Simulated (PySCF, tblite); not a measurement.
# C3H14FOPSi2, an adsorbate on a surface model (Si site with back bonds [SiH3], O, F): motion and NMR shifts, part 2 of 2

tblite 0.8.0 and PySCF 2.14.0. Atoms count from 0, parts from 1.

## Step 6: NMR shieldings: PBE0/pcSseg-1

What the job is given:

```
{"job": {"kind": "nmr", "xc": "PBE0", "basis": "pcSseg-1", "pop": false, "iso": false}, "charge": 0, "multiplicity": 1, "parts": [{"atoms": "0-8", "charge": 0, "multiplicity": 1}, {"atoms": "9-21", "charge": 0, "multiplicity": 1}]}
Si     0.671090    -0.604800     0.004230
Si    -1.500530     0.076570    -0.249940
O      1.610450     0.676700    -0.246850
F      0.944060    -1.082600     1.536960
H      1.157170    -1.782210    -0.714840
H     -1.690250     0.919300    -1.433310
H     -2.049420     0.816160     0.892260
H     -2.382470    -1.083800    -0.430010
H      2.562070     0.685960    -0.047060
C      5.584400     2.324250     0.995350
P      4.632520     0.756410     0.731420
C      3.952260     0.563630     2.442070
C      6.049750    -0.429470     0.873110
H      4.886590     3.151530     1.106430
H      6.207670     2.518220     0.124480
H      6.212060     2.259580     1.884230
H      3.231810     1.356800     2.633120
H      3.432520    -0.389430     2.518290
H      4.745240     0.606390     3.188430
H      6.673750    -0.356130    -0.015650
H      6.652330    -0.219560     1.757160
H      5.660500    -1.443560     0.935130
```

With the program's defaults for keys left out, this is: GIAO PBE0/pcSseg-1 NMR shielding, non-relativistic, gas phase.

Log:

```text
coarse grid: 18984 points
cycle   1  E = -1217.2582760197  dE =  3.376e-01  |g| = 9.425e-01  |ddm| = 3.995e+00
cycle   2  E = -1217.0614462282  dE =  1.968e-01  |g| = 1.412e+00  |ddm| = 1.847e+00
cycle   3  E = -1217.4185083529  dE = -3.571e-01  |g| = 1.115e-01  |ddm| = 1.256e+00
cycle   4  E = -1217.4206608733  dE = -2.153e-03  |g| = 5.270e-02  |ddm| = 1.250e-01
cycle   5  E = -1217.4212104971  dE = -5.496e-04  |g| = 1.143e-02  |ddm| = 4.185e-02
cycle   6  E = -1217.4212290994  dE = -1.860e-05  |g| = 4.201e-03  |ddm| = 1.056e-02
cycle   7  E = -1217.4212323621  dE = -3.263e-06  |g| = 5.115e-04  |ddm| = 3.375e-03
final grid: 167424 points
cycle   8  E = -1217.4825340960  dE = -3.995e-05  |g| = 9.845e-03  |ddm| = 3.828e-02
cycle   9  E = -1217.4825208318  dE =  1.326e-05  |g| = 1.260e-02  |ddm| = 1.593e-02
cycle  10  E = -1217.4825559430  dE = -3.511e-05  |g| = 1.186e-03  |ddm| = 9.510e-03
cycle  11  E = -1217.4825561977  dE = -2.548e-07  |g| = 2.380e-04  |ddm| = 1.044e-03
cycle  12  E = -1217.4825562082  dE = -1.050e-08  |g| = 6.105e-05  |ddm| = 2.529e-04
cycle  13  E = -1217.4825562091  dE = -8.331e-10  |g| = 2.037e-05  |ddm| = 8.659e-05
converged SCF energy = -1217.4825562091

GIAO shielding tensors (ppm)
atom      isotropic    diamagn.    paramagn.     s11        s22        s33       span
  0 Si     348.628     879.626    -530.998    315.032    350.090    380.762     65.730
  1 Si     473.453     882.090    -408.637    463.276    473.731    483.351     20.075
  2 O      241.572     394.253    -152.681    180.034    242.511    302.172    122.139
  3 F      328.928     473.824    -144.896    244.356    331.889    410.539    166.184
  4 H       26.168      30.678      -4.511     22.934     24.208     31.361      8.426
  5 H       28.492      30.498      -2.007     24.997     26.686     33.792      8.795
  6 H       28.336      30.731      -2.395     25.022     26.467     33.519      8.497
  7 H       28.596      30.193      -1.597     25.439     26.131     34.217      8.778
  8 H       24.949      29.143      -4.194     12.631     15.585     46.630     33.999
  9 C      167.749     255.519     -87.770    153.812    162.300    187.136     33.324
 10 P      406.104     969.846    -563.742    372.983    413.492    431.836     58.853
 11 C      166.938     257.231     -90.293    153.371    163.177    184.266     30.895
 12 C      167.509     255.812     -88.303    152.541    163.002    186.984     34.443
 13 H       30.474      32.409      -1.935     25.671     28.111     37.641     11.970
 14 H       30.490      29.408       1.082     26.131     27.324     38.015     11.885
 15 H       30.947      29.417       1.530     27.149     28.914     36.776      9.627
 16 H       30.479      35.728      -5.249     26.549     28.225     36.664     10.114
 17 H       30.102      35.335      -5.233     25.086     28.126     37.093     12.007
 18 H       31.004      32.407      -1.403     26.904     29.154     36.955     10.051
 19 H       30.464      29.586       0.878     26.120     27.255     38.017     11.898
 20 H       30.949      29.542       1.407     27.186     28.893     36.769      9.583
 21 H       30.468      32.301      -1.834     25.679     28.228     37.496     11.817
```

Wall time 79 s (1 thread of Intel Xeon Platinum 8259CL at 2.50GHz, shared host); peak memory 0.98 GiB.

In short: δ C11 20.0, C12 19.4, C9 19.2, Si0 0.5, H8 6.77, H4 5.55 ppm.

## Step 7: Nuclear shieldings: PBE0/pcSseg-1

What the job is given:

```
{"job": {"kind": "nmr", "xc": "PBE0", "basis": "pcSseg-1", "pop": false, "iso": false}, "charge": 0, "multiplicity": 1, "parts": [{"atoms": "0-8", "charge": 0, "multiplicity": 1}, {"atoms": "9-21", "charge": 0, "multiplicity": 1}]}
Si     0.762590    -0.597680     0.036530
Si    -1.396810     0.113660    -0.236500
O      1.750750     0.653170    -0.140300
F      0.984830    -1.134980     1.560370
H      1.237000    -1.764800    -0.709040
H     -1.576920     0.952530    -1.425860
H     -1.945380     0.858580     0.903960
H     -2.266970    -1.057090    -0.416220
H      2.717140     0.635060     0.072840
C      5.524430     2.325660     0.973200
P      4.572090     0.755720     0.723180
C      3.899470     0.565090     2.433470
C      5.985060    -0.438930     0.844080
H      4.825640     3.153820     1.076060
H      6.152710     2.504650     0.102530
H      6.149420     2.263990     1.863620
H      3.178810     1.358890     2.624100
H      3.385260    -0.391050     2.514820
H      4.697370     0.613100     3.173830
H      6.604970    -0.350450    -0.046340
H      6.591380    -0.241200     1.727330
H      5.588420    -1.451200     0.895620
```

With the program's defaults for keys left out, this is: GIAO PBE0/pcSseg-1 NMR shielding, non-relativistic, gas phase.

Log:

```text
coarse grid: 18984 points
cycle   1  E = -1217.2511153055  dE =  3.723e-01  |g| = 9.541e-01  |ddm| = 4.008e+00
cycle   2  E = -1217.0297554860  dE =  2.214e-01  |g| = 1.461e+00  |ddm| = 1.986e+00
cycle   3  E = -1217.4145053648  dE = -3.847e-01  |g| = 1.281e-01  |ddm| = 1.385e+00
cycle   4  E = -1217.4173834323  dE = -2.878e-03  |g| = 5.856e-02  |ddm| = 1.462e-01
cycle   5  E = -1217.4180297215  dE = -6.463e-04  |g| = 1.305e-02  |ddm| = 4.661e-02
cycle   6  E = -1217.4180550034  dE = -2.528e-05  |g| = 4.245e-03  |ddm| = 1.143e-02
cycle   7  E = -1217.4180584845  dE = -3.481e-06  |g| = 5.195e-04  |ddm| = 3.644e-03
final grid: 167424 points
cycle   8  E = -1217.4791946091  dE = -4.109e-05  |g| = 9.991e-03  |ddm| = 4.238e-02
cycle   9  E = -1217.4791799665  dE =  1.464e-05  |g| = 1.300e-02  |ddm| = 1.645e-02
cycle  10  E = -1217.4792167676  dE = -3.680e-05  |g| = 1.375e-03  |ddm| = 1.018e-02
cycle  11  E = -1217.4792171200  dE = -3.525e-07  |g| = 2.310e-04  |ddm| = 1.235e-03
cycle  12  E = -1217.4792171303  dE = -1.026e-08  |g| = 6.360e-05  |ddm| = 2.724e-04
cycle  13  E = -1217.4792171312  dE = -9.086e-10  |g| = 2.158e-05  |ddm| = 9.037e-05
converged SCF energy = -1217.4792171312

GIAO shielding tensors (ppm)
atom      isotropic    diamagn.    paramagn.     s11        s22        s33       span
  0 Si     351.360     879.590    -528.231    317.980    354.101    381.999     64.019
  1 Si     473.407     882.201    -408.794    462.482    475.344    482.394     19.912
  2 O      222.106     394.879    -172.773    153.267    225.628    287.425    134.158
  3 F      328.907     473.715    -144.808    244.468    331.289    410.963    166.495
  4 H       26.152      30.745      -4.593     22.915     24.237     31.303      8.387
  5 H       28.499      30.583      -2.085     25.054     26.658     33.784      8.730
  6 H       28.338      30.810      -2.473     25.034     26.487     33.492      8.458
  7 H       28.587      30.314      -1.727     25.447     26.155     34.159      8.712
  8 H       22.426      26.119      -3.693      8.647     11.293     47.339     38.692
  9 C      168.464     255.382     -86.918    155.246    162.961    187.185     31.939
 10 P      408.153     970.088    -561.935    370.356    417.658    436.444     66.089
 11 C      166.666     256.867     -90.201    152.744    163.743    183.512     30.769
 12 C      168.363     255.788     -87.425    154.411    163.647    187.031     32.619
 13 H       30.409      32.328      -1.919     25.555     28.068     37.604     12.049
 14 H       30.486      29.421       1.065     26.073     27.336     38.048     11.974
 15 H       30.909      29.320       1.589     27.020     28.926     36.782      9.762
 16 H       30.418      35.431      -5.013     26.470     28.292     36.491     10.021
 17 H       30.026      34.950      -4.924     24.923     28.179     36.976     12.053
 18 H       31.015      32.187      -1.172     26.890     29.138     37.018     10.128
 19 H       30.477      29.627       0.850     26.105     27.285     38.040     11.934
 20 H       30.928      29.453       1.475     27.077     28.886     36.819      9.742
 21 H       30.436      32.206      -1.770     25.585     28.267     37.454     11.869
```

It took 76 s on 1 thread of Intel Xeon Platinum 8259CL at 2.50GHz, shared host; peak memory 1.1 GiB.

In short: δ C11 20.3, C12 18.6, C9 18.5, Si0 -2.2, H8 9.29, H4 5.57 ppm.

## Step 8: NMR shieldings: PBE0/pcSseg-1

What the job is given:

```
{"job": {"kind": "nmr", "xc": "PBE0", "basis": "pcSseg-1", "pop": false, "iso": false}, "charge": 0, "multiplicity": 1, "parts": [{"atoms": "0-8", "charge": 0, "multiplicity": 1}, {"atoms": "9-21", "charge": 0, "multiplicity": 1}]}
Si     0.867830    -0.581130     0.076370
Si    -1.282260     0.145400    -0.213630
O      1.874180     0.653310    -0.027600
F      1.043600    -1.195120     1.581080
H      1.336040    -1.729720    -0.704470
H     -1.447190     0.980320    -1.408400
H     -1.840030     0.900480     0.915750
H     -2.161060    -1.017700    -0.398530
H      2.883920     0.628840     0.163410
C      5.448650     2.322580     0.943420
P      4.515050     0.740970     0.715260
C      3.846760     0.558070     2.420960
C      5.925410    -0.455610     0.825090
H      4.739900     3.143640     1.035270
H      6.075970     2.495450     0.071040
H      6.072190     2.275870     1.835490
H      3.124220     1.351500     2.607330
H      3.333710    -0.398310     2.508190
H      4.647470     0.612000     3.158070
H      6.540830    -0.362030    -0.067640
H      6.534720    -0.266320     1.707410
H      5.522140    -1.465700     0.870070
```

Level: GIAO PBE0/pcSseg-1 NMR shielding, non-relativistic, gas phase.

Log:

```text
coarse grid: 18984 points
cycle   1  E = -1217.2325052082  dE =  4.398e-01  |g| = 9.751e-01  |ddm| = 4.033e+00
cycle   2  E = -1216.9589422368  dE =  2.736e-01  |g| = 1.555e+00  |ddm| = 2.235e+00
cycle   3  E = -1217.4017307012  dE = -4.428e-01  |g| = 1.624e-01  |ddm| = 1.621e+00
cycle   4  E = -1217.4064997758  dE = -4.769e-03  |g| = 6.719e-02  |ddm| = 1.892e-01
cycle   5  E = -1217.4072927115  dE = -7.929e-04  |g| = 1.568e-02  |ddm| = 5.348e-02
cycle   6  E = -1217.4073322589  dE = -3.955e-05  |g| = 4.372e-03  |ddm| = 1.318e-02
cycle   7  E = -1217.4073361219  dE = -3.863e-06  |g| = 5.754e-04  |ddm| = 4.126e-03
final grid: 167424 points
cycle   8  E = -1217.4688155623  dE = -3.932e-05  |g| = 1.057e-02  |ddm| = 4.118e-02
cycle   9  E = -1217.4687951584  dE =  2.040e-05  |g| = 1.453e-02  |ddm| = 1.895e-02
cycle  10  E = -1217.4688396434  dE = -4.449e-05  |g| = 1.763e-03  |ddm| = 1.231e-02
cycle  11  E = -1217.4688402433  dE = -5.998e-07  |g| = 2.010e-04  |ddm| = 1.543e-03
cycle  12  E = -1217.4688402517  dE = -8.401e-09  |g| = 6.162e-05  |ddm| = 2.952e-04
cycle  13  E = -1217.4688402525  dE = -8.672e-10  |g| = 2.190e-05  |ddm| = 9.318e-05
converged SCF energy = -1217.4688402525

GIAO shielding tensors (ppm)
atom      isotropic    diamagn.    paramagn.     s11        s22        s33       span
  0 Si     356.552     879.671    -523.119    325.063    361.524    383.070     58.007
  1 Si     474.314     882.376    -408.062    463.810    476.042    483.090     19.280
  2 O      190.086     396.112    -206.026    106.738    195.793    267.726    160.988
  3 F      328.113     473.687    -145.573    243.405    330.226    410.709    167.305
  4 H       26.141      30.883      -4.742     22.951     24.277     31.196      8.245
  5 H       28.556      30.755      -2.199     25.135     26.715     33.817      8.682
  6 H       28.378      30.947      -2.569     25.088     26.531     33.516      8.427
  7 H       28.613      30.497      -1.884     25.459     26.190     34.191      8.732
  8 H       18.371      21.901      -3.530      2.702      4.973     47.437     44.735
  9 C      169.761     255.139     -85.378    157.626    164.153    187.504     29.878
 10 P      412.848     970.194    -557.346    367.407    428.347    442.790     75.382
 11 C      165.858     256.613     -90.756    150.890    164.163    182.520     31.629
 12 C      169.782     255.783     -86.000    156.815    165.164    187.368     30.553
 13 H       30.358      32.295      -1.937     25.473     28.064     37.537     12.064
 14 H       30.503      29.287       1.216     26.022     27.356     38.132     12.109
 15 H       30.853      29.032       1.821     26.816     28.927     36.816     10.001
 16 H       30.335      35.188      -4.853     26.418     28.347     36.240      9.822
 17 H       29.900      34.591      -4.691     24.721     28.149     36.830     12.109
 18 H       31.042      31.981      -0.939     26.894     29.134     37.097     10.203
 19 H       30.509      29.507       1.002     26.077     27.324     38.127     12.050
 20 H       30.883      29.187       1.696     26.886     28.862     36.902     10.016
 21 H       30.401      32.076      -1.675     25.497     28.313     37.395     11.898
```

Run time: 73 s. Hardware: 1 thread of Intel Xeon Platinum 8259CL at 2.50GHz, shared host; peak memory 1 GiB.

In short: δ C11 21.1, C9 17.2, C12 17.1, Si0 -7.4, H8 13.35, H4 5.58 ppm.

## Step 9: Summary of results

This closing draws on all 2 parts.

| quantity | value |
| --- | --- |
| $^{13}$C shifts against TMS (PBE0/pcSseg-1) | 19.8, 19.3, 19.1 ppm |
| $^{1}$H shifts against TMS (PBE0/pcSseg-1) | 5.91, 5.55, 3.42, 3.27, 3.12, 1.61, 1.25, 1.24, 1.23, 1.22, 1.22, 0.78, 0.77, 0.73 ppm |
| $^{29}$Si shifts against TMS (PBE0/pcSseg-1) | 1.4, -123.3 ppm |
| $^{17}$O shifts against H2O (PBE0/pcSseg-1) | 89.8 ppm |
| $^{19}$F shifts against CFCl3 (PBE0/pcSseg-1) | -156.8 ppm |
| $^{31}$P shifts against H3PO4 (PBE0/pcSseg-1) | -85.0 ppm |

At PBE0/pcSseg-1: The largest span, 164 ppm, is at F3, where the paramagnetic term is -146 ppm. A capped cluster stands for the solid here, so long-range fields and strain are missing, and bands or shifts of the capping hydrogens have no counterpart in it.
